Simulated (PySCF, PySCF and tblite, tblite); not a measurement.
# C₇H₉F₃O₂: telling isomers apart by computed NMR, part 2 of 4

PySCF and tblite. Atoms count from 0. Earlier steps stand in the parts before.

## 5. GFN2-xTB relaxation, isomer B, conformer 1

What the job is given:

```
{"job": {"xc": "GFN2-xTB", "basis": "xTB", "kind": "relax"}, "charge": 0, "multiplicity": 1}
C      3.327600     0.246200    -0.614100
O      2.074000    -0.340200    -0.238400
C      1.122100     0.553500     0.076400
O      1.214200     1.779800     0.039700
C     -0.122800    -0.177000     0.462000
C      0.064500    -1.143200     1.586600
C     -1.300200     0.100500    -0.159100
C     -1.471100     1.087800    -1.277200
C     -2.573600    -0.599100     0.226600
F     -3.090800    -0.096900     1.383600
F     -2.407800    -1.931200     0.410600
F     -3.551400    -0.471400    -0.714700
H      3.722200     0.850200     0.216400
H      3.194200     0.857600    -1.516000
H      4.021400    -0.546800    -0.836100
H      0.800700    -0.757700     2.319300
H      0.429700    -2.102200     1.215500
H     -0.853300    -1.318700     2.153300
H     -1.932800     0.593400    -2.142000
H     -0.539300     1.525300    -1.632900
H     -2.136400     1.907100    -0.960100
```

Log:

```text
step      E/eV     max force
  0   -1140.30146    2.319
  1   -1140.36820    2.461
  2   -1140.41550    0.386
  3   -1140.42533    0.405
  4   -1140.43302    0.202
  5   -1140.43800    0.179
  6   -1140.44264    0.149
  7   -1140.44444    0.072
  8   -1140.44544    0.071
  9   -1140.44615    0.066
 10   -1140.44697    0.087
 11   -1140.44784    0.076
 12   -1140.44866    0.055
 13   -1140.44935    0.064
 14   -1140.45003    0.060
 15   -1140.45083    0.061
 16   -1140.45171    0.066
 17   -1140.45253    0.074
 18   -1140.45323    0.072
 19   -1140.45395    0.061
 20   -1140.45493    0.077
 21   -1140.45641    0.099
 22   -1140.45861    0.129
 23   -1140.46145    0.135
 24   -1140.46436    0.123
 25   -1140.46678    0.110
 26   -1140.46850    0.095
 27   -1140.46967    0.076
 28   -1140.47059    0.100
 29   -1140.47175    0.100
 30   -1140.47322    0.108
 31   -1140.47477    0.104
 32   -1140.47567    0.075
 33   -1140.47658    0.058
 34   -1140.47730    0.064
 35   -1140.47797    0.058
 36   -1140.47854    0.057
 37   -1140.47897    0.048
 38   -1140.47925    0.045
 39   -1140.47946    0.042
 40   -1140.47968    0.041
 41   -1140.47991    0.042
 42   -1140.48014    0.036
 43   -1140.48014    0.036
 44   -1140.48024    0.033
 45   -1140.48055    0.028
 46   -1140.48064    0.037
 47   -1140.48082    0.032
 48   -1140.48103    0.035
 49   -1140.48129    0.042
 50   -1140.48156    0.044
 51   -1140.48188    0.048
 52   -1140.48221    0.037
 53   -1140.48254    0.038
 54   -1140.48289    0.039
 55   -1140.48327    0.053
 56   -1140.48368    0.060
 57   -1140.48410    0.049
 58   -1140.48450    0.038
 59   -1140.48488    0.038
 60   -1140.48527    0.050
 61   -1140.48570    0.059
 62   -1140.48617    0.053
 63   -1140.48663    0.052
 64   -1140.48702    0.041
 65   -1140.48734    0.045
 66   -1140.48764    0.039
 67   -1140.48792    0.037
 68   -1140.48816    0.030
 69   -1140.48838    0.032
 70   -1140.48859    0.034
 71   -1140.48882    0.037
 72   -1140.48906    0.038
 73   -1140.48929    0.034
 74   -1140.48949    0.031
 75   -1140.48966    0.026
 76   -1140.48982    0.026
 77   -1140.48997    0.030
 78   -1140.49013    0.029
 79   -1140.49030    0.033
 80   -1140.49049    0.036
 81   -1140.49069    0.035
 82   -1140.49094    0.041
 83   -1140.49128    0.052
 84   -1140.49172    0.048
 85   -1140.49223    0.049
 86   -1140.49269    0.042
 87   -1140.49304    0.034
 88   -1140.49327    0.036
 89   -1140.49337    0.090
 90   -1140.49359    0.031
 91   -1140.49373    0.032
 92   -1140.49403    0.029
 93   -1140.49425    0.039
 94   -1140.49460    0.039
 95   -1140.49487    0.032
 96   -1140.49505    0.027
 97   -1140.49517    0.036
 98   -1140.49525    0.023
 99   -1140.49531    0.015
100   -1140.49535    0.014
101   -1140.49539    0.015
102   -1140.49544    0.017
103   -1140.49550    0.019
104   -1140.49556    0.017
105   -1140.49562    0.017
106   -1140.49567    0.018
107   -1140.49574    0.019
108   -1140.49583    0.023
109   -1140.49592    0.023
110   -1140.49601    0.022
111   -1140.49607    0.021
112   -1140.49613    0.019
113   -1140.49617    0.016
114   -1140.49622    0.020
115   -1140.49627    0.026
116   -1140.49634    0.026
117   -1140.49641    0.021
118   -1140.49649    0.022
119   -1140.49657    0.026
120   -1140.49663    0.022
121   -1140.49669    0.018
122   -1140.49675    0.017
123   -1140.49680    0.016
124   -1140.49684    0.014
125   -1140.49688    0.014
126   -1140.49693    0.015
127   -1140.49697    0.018
128   -1140.49702    0.017
129   -1140.49706    0.016
130   -1140.49711    0.013
131   -1140.49715    0.016
132   -1140.49720    0.016
133   -1140.49725    0.017
134   -1140.49732    0.019
135   -1140.49741    0.020
136   -1140.49750    0.019
137   -1140.49758    0.019
138   -1140.49763    0.019
139   -1140.49769    0.017
140   -1140.49777    0.014
141   -1140.49783    0.016
142   -1140.49788    0.015
143   -1140.49792    0.012
144   -1140.49795    0.011
145   -1140.49798    0.010
146   -1140.49800    0.011
147   -1140.49802    0.011
148   -1140.49804    0.010
149   -1140.49807    0.009
150   -1140.49809    0.012
151   -1140.49812    0.016
152   -1140.49816    0.016
153   -1140.49820    0.018
154   -1140.49824    0.018
155   -1140.49828    0.018
156   -1140.49832    0.014
157   -1140.49837    0.018
158   -1140.49843    0.019
159   -1140.49850    0.025
160   -1140.49859    0.025
161   -1140.49869    0.024
162   -1140.49879    0.023
163   -1140.49886    0.021
164   -1140.49892    0.029
165   -1140.49893    0.031
166   -1140.49900    0.020
167   -1140.49904    0.015
168   -1140.49911    0.015
169   -1140.49919    0.026
170   -1140.49927    0.036
171   -1140.49938    0.027
172   -1140.49951    0.019
173   -1140.49958    0.021
174   -1140.49965    0.030
175   -1140.49972    0.019
176   -1140.49980    0.017
177   -1140.49990    0.021
178   -1140.49995    0.020
179   -1140.50004    0.019
180   -1140.50009    0.021
181   -1140.50014    0.021
182   -1140.50019    0.018
183   -1140.50024    0.018
184   -1140.50030    0.016
185   -1140.50038    0.020
186   -1140.50044    0.021
187   -1140.50052    0.018
188   -1140.50057    0.013
189   -1140.50061    0.012
190   -1140.50063    0.010
191   -1140.50065    0.009
192   -1140.50066    0.009
193   -1140.50067    0.006
194   -1140.50068    0.005
195   -1140.50068    0.004
196   -1140.50068    0.003
```

Relaxing gained 0.199 eV and moved the atoms by 0.39 Å on average (rms).

GFN2-xTB relaxation, isomer B, conformer 2:

What the job is given:

```
{"job": {"xc": "GFN2-xTB", "basis": "xTB", "kind": "relax"}, "charge": 0, "multiplicity": 1}
C      3.070500    -0.895800     0.335800
O      1.724900    -0.406100     0.503200
C      1.218300     0.166500    -0.593300
O      1.763600     0.329100    -1.680400
C     -0.154900     0.670800    -0.284400
C     -0.303400     2.153000    -0.490900
C     -1.143300    -0.175500     0.066700
C     -0.986300    -1.673000     0.128400
C     -2.517800     0.265100     0.465800
F     -3.385000     0.192100    -0.578100
F     -2.569600     1.541700     0.923300
F     -3.043900    -0.509900     1.454500
H      3.087500    -1.656200    -0.435900
H      3.389000    -1.348400     1.274600
H      3.737000    -0.058700     0.101900
H      0.388300     2.528800    -1.240700
H     -0.082100     2.684400     0.449700
H     -1.304400     2.419600    -0.826200
H     -1.842100    -2.156600    -0.367700
H     -0.957800    -2.017500     1.170100
H     -0.097500    -2.036600    -0.376700
```

Log:

```text
step      E/eV     max force
  0   -1140.28336    2.174
  1   -1140.34558    2.326
  2   -1140.38535    0.428
  3   -1140.39597    0.248
  4   -1140.40524    0.204
  5   -1140.41012    0.214
  6   -1140.41525    0.127
  7   -1140.41692    0.083
  8   -1140.41772    0.058
  9   -1140.41820    0.048
 10   -1140.41859    0.047
 11   -1140.41900    0.047
 12   -1140.41948    0.056
 13   -1140.41999    0.052
 14   -1140.42047    0.041
 15   -1140.42093    0.046
 16   -1140.42137    0.043
 17   -1140.42180    0.043
 18   -1140.42217    0.042
 19   -1140.42248    0.036
 20   -1140.42248    0.036
 21   -1140.42263    0.030
 22   -1140.42307    0.065
 23   -1140.42325    0.075
 24   -1140.42355    0.066
 25   -1140.42406    0.035
 26   -1140.42429    0.040
 27   -1140.42482    0.053
 28   -1140.42527    0.060
 29   -1140.42573    0.051
 30   -1140.42615    0.046
 31   -1140.42666    0.056
 32   -1140.42740    0.077
 33   -1140.42859    0.088
 34   -1140.43035    0.115
 35   -1140.43244    0.149
 36   -1140.43489    0.146
 37   -1140.43769    0.131
 38   -1140.44039    0.142
 39   -1140.44367    0.198
 40   -1140.44256    0.421
 41   -1140.44941    0.131
 42   -1140.45160    0.098
 43   -1140.45432    0.135
 44   -1140.45519    0.072
 45   -1140.45605    0.067
 46   -1140.45806    0.083
 47   -1140.45874    0.066
 48   -1140.45937    0.065
 49   -1140.45998    0.056
 50   -1140.46037    0.037
 51   -1140.46061    0.025
 52   -1140.46074    0.027
 53   -1140.46085    0.030
 54   -1140.46098    0.028
 55   -1140.46112    0.027
 56   -1140.46123    0.020
 57   -1140.46130    0.026
 58   -1140.46137    0.031
 59   -1140.46146    0.029
 60   -1140.46156    0.030
 61   -1140.46164    0.021
 62   -1140.46169    0.018
 63   -1140.46173    0.016
 64   -1140.46177    0.020
 65   -1140.46182    0.025
 66   -1140.46186    0.021
 67   -1140.46190    0.016
 68   -1140.46194    0.016
 69   -1140.46199    0.018
 70   -1140.46203    0.022
 71   -1140.46207    0.019
 72   -1140.46211    0.014
 73   -1140.46215    0.015
 74   -1140.46219    0.018
 75   -1140.46223    0.022
 76   -1140.46226    0.019
 77   -1140.46230    0.014
 78   -1140.46234    0.012
 79   -1140.46236    0.012
 80   -1140.46238    0.013
 81   -1140.46241    0.012
 82   -1140.46244    0.012
 83   -1140.46248    0.017
 84   -1140.46252    0.022
 85   -1140.46258    0.021
 86   -1140.46263    0.020
 87   -1140.46267    0.010
 88   -1140.46269    0.014
 89   -1140.46271    0.010
 90   -1140.46272    0.009
 91   -1140.46274    0.009
 92   -1140.46275    0.008
 93   -1140.46276    0.006
 94   -1140.46277    0.009
 95   -1140.46278    0.009
 96   -1140.46279    0.009
 97   -1140.46281    0.011
 98   -1140.46284    0.014
 99   -1140.46288    0.012
100   -1140.46292    0.013
101   -1140.46295    0.012
102   -1140.46297    0.013
103   -1140.46299    0.013
104   -1140.46300    0.009
105   -1140.46301    0.006
106   -1140.46302    0.008
107   -1140.46303    0.009
108   -1140.46304    0.008
109   -1140.46305    0.009
110   -1140.46307    0.009
111   -1140.46309    0.009
112   -1140.46310    0.011
113   -1140.46313    0.009
114   -1140.46314    0.009
115   -1140.46316    0.007
116   -1140.46316    0.006
117   -1140.46317    0.006
118   -1140.46318    0.006
119   -1140.46318    0.006
120   -1140.46319    0.007
121   -1140.46320    0.009
122   -1140.46321    0.007
123   -1140.46322    0.007
124   -1140.46323    0.005
125   -1140.46323    0.004
126   -1140.46324    0.004
```

Relaxing gained 0.180 eV and moved the atoms by 0.26 Å on average (rms).

## 6. Shieldings, isomer B, conformer 1: PBE0/pcSseg-1

What the job is given:

```
{"job": {"xc": "PBE0", "basis": "pcSseg-1", "kind": "nmr", "pop": false}, "charge": 0, "multiplicity": 1}
C      3.436353     0.251218    -0.336071
O      2.186777    -0.263477     0.099509
C      1.114876     0.485120    -0.181075
O      1.193415     1.539544    -0.761538
C     -0.134564    -0.162318     0.323590
C      0.095721    -1.193747     1.385147
C     -1.333986     0.157554    -0.186983
C     -1.627635     1.158355    -1.254483
C     -2.571417    -0.551383     0.326039
F     -2.810720    -0.311245     1.630215
F     -2.501462    -1.890286     0.197894
F     -3.684529    -0.183005    -0.319809
H      3.623984     1.226651     0.117455
H      3.443201     0.363612    -1.422183
H      4.186285    -0.469581    -0.021213
H      0.789513    -0.805698     2.127720
H      0.554023    -2.074994     0.937862
H     -0.817092    -1.494121     1.885964
H     -2.174987     0.684589    -2.069241
H     -0.714255     1.603364    -1.629619
H     -2.262421     1.946790    -0.849651
```

Log:

```text
coarse grid: 18616 points
cycle   1  E = -720.9347482858  dE =  2.030e+00  |g| = 1.230e+00  |ddm| = 4.229e+00
cycle   2  E = -720.4629278322  dE =  4.718e-01  |g| = 2.060e+00  |ddm| = 2.318e+00
cycle   3  E = -721.1823499809  dE = -7.194e-01  |g| = 3.395e-01  |ddm| = 1.727e+00
cycle   4  E = -721.2029067265  dE = -2.056e-02  |g| = 1.057e-01  |ddm| = 3.053e-01
cycle   5  E = -721.2045307028  dE = -1.624e-03  |g| = 3.581e-02  |ddm| = 8.233e-02
cycle   6  E = -721.2048086253  dE = -2.779e-04  |g| = 8.738e-03  |ddm| = 3.744e-02
cycle   7  E = -721.2048231380  dE = -1.451e-05  |g| = 3.895e-03  |ddm| = 9.946e-03
cycle   8  E = -721.2048267541  dE = -3.616e-06  |g| = 6.873e-04  |ddm| = 3.647e-03
final grid: 184032 points
cycle   9  E = -721.3164877177  dE = -6.249e-05  |g| = 1.381e-02  |ddm| = 4.936e-02
cycle  10  E = -721.3164442921  dE =  4.343e-05  |g| = 2.089e-02  |ddm| = 2.564e-02
cycle  11  E = -721.3165232995  dE = -7.901e-05  |g| = 2.567e-03  |ddm| = 1.629e-02
cycle  12  E = -721.3165244625  dE = -1.163e-06  |g| = 6.552e-04  |ddm| = 1.981e-03
cycle  13  E = -721.3165245281  dE = -6.564e-08  |g| = 2.440e-04  |ddm| = 6.015e-04
cycle  14  E = -721.3165245400  dE = -1.187e-08  |g| = 4.317e-05  |ddm| = 2.035e-04
cycle  15  E = -721.3165245403  dE = -3.511e-10  |g| = 1.710e-05  |ddm| = 5.065e-05
converged SCF energy = -721.3165245403

GIAO shielding tensors (ppm)
atom      isotropic    diamagn.    paramagn.     s11        s22        s33       span
  0 C      132.718     241.497    -108.779    102.795    117.746    177.614     74.818
  1 O      136.732     403.003    -266.271    -48.571    218.737    240.028    288.599
  2 C       11.842     253.924    -242.083    -80.568     45.257     70.836    151.404
  3 O     -101.124     405.767    -506.891   -375.829   -241.239    313.697    689.526
  4 C       46.695     261.899    -215.204    -54.467     48.541    146.010    200.477
  5 C      166.182     246.640     -80.458    157.547    162.881    178.117     20.570
  6 C       37.149     263.138    -225.990    -63.773     41.957    133.262    197.035
  7 C      169.784     245.865     -76.081    153.006    173.298    183.049     30.042
  8 C       53.258     245.468    -192.210     48.050     49.624     62.099     14.049
  9 F      243.128     475.890    -232.762    170.209    224.104    335.072    164.862
 10 F      241.511     476.385    -234.875    167.170    228.968    328.393    161.223
 11 F      255.026     469.839    -214.813    185.555    250.184    329.338    143.783
 12 H       27.642      27.661      -0.018     23.915     25.283     33.729      9.815
 13 H       27.704      28.097      -0.393     23.741     25.645     33.727      9.987
 14 H       27.834      27.175       0.658     23.867     26.306     33.328      9.461
 15 H       29.815      30.420      -0.605     25.157     29.050     35.238     10.081
 16 H       29.460      30.361      -0.901     25.376     27.893     35.112      9.736
 17 H       29.087      30.883      -1.795     23.227     30.138     33.897     10.670
 18 H       29.958      28.926       1.032     25.359     28.727     35.790     10.431
 19 H       27.202      31.227      -4.026     19.725     27.695     34.185     14.460
 20 H       29.792      28.480       1.312     25.494     28.011     35.870     10.375
```

It took 32 s on 1 thread of AMD EPYC 9B45, shared host; peak memory 1.2 GiB.

This run: HOMO -7.89 eV, LUMO -1.66 eV; dipole 2.73 D.

(Part 2 of 4 ends here.)
